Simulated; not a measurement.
# NaPt: the cost of one run

Program: an electronic-structure code. Level of theory: DFT PBE, scalar-relativistic, plane waves, PAW. These are calculated values, not measurements.

1 further run of the same task is left out (it didn't finish).

## 1. Starting point

It takes space group P-6m2 (No. 187, hexagonal). The conventional cell has a = 2.851 Å, b = 2.851 Å, c = 4.890 Å, α = 90.00°, β = 90.00°, γ = 120.00°. Na (site symmetry -6m2) is surrounded by 6 Na at 2.85 Å and 6 Pt at 2.95 Å. Pt (site symmetry -6m2) is surrounded by 6 Pt at 2.85 Å and 6 Na at 2.95 Å.

As a file:

```
CELL_PARAMETERS angstrom
2.85097 0.00000 0.00000
-1.42548 2.46901 0.00000
0.00000 0.00000 4.88983
ATOMIC_POSITIONS crystal
Na 0.66667 0.33333 0.50000
Pt 0.33333 0.66667 0.00000
```

The structure comes from the Materials Project (structure only).

## 2. Random moves and strain, cell strained

The change: strain xx, yy, zz, yz, xz, xy = -5.3, -2.0, -4.3, -0.3, -2.0, -0.3 %; atoms moved by 0.15 Å root mean square, at most 0.15 Å.

input.yaml reads:

```yaml
crystal:
  lattice:
    - [2.6988414077, -0.009322669, -0.0570193824]
    - [-1.3574943721, 2.4243915446, 0.0215717684]
    - [-0.09779664, -0.0137404279, 4.6813295643]
  atoms:
    - { symbol: Na, position: [0.6526326301, 0.2762295095, 0.5061699461] }
    - { symbol: Pt, position: [0.3473673699, 0.7237704905, -0.0061699461] }
basis:
  ecutwfc: 420
kpoints:
  mp_grid: { grid: [16, 16, 8] }
hamiltonian:
  xc: pbe
scf:
  occupations: { method: gaussian, width: 0.1 }
output:
  forces: true
  stress: true
  eigenvalues: true
```

On the command line:

```
$ dft run input.yaml --threads 1 --pin off --max-ram 1331MiB --backend cpu --events-out ev --progress --plain --runs-dir out
```

Q: Estimate wall time and peak memory on 1 thread of an x86-64 CPU, shared host.

About 73 s, with a peak of 0.82 GiB.
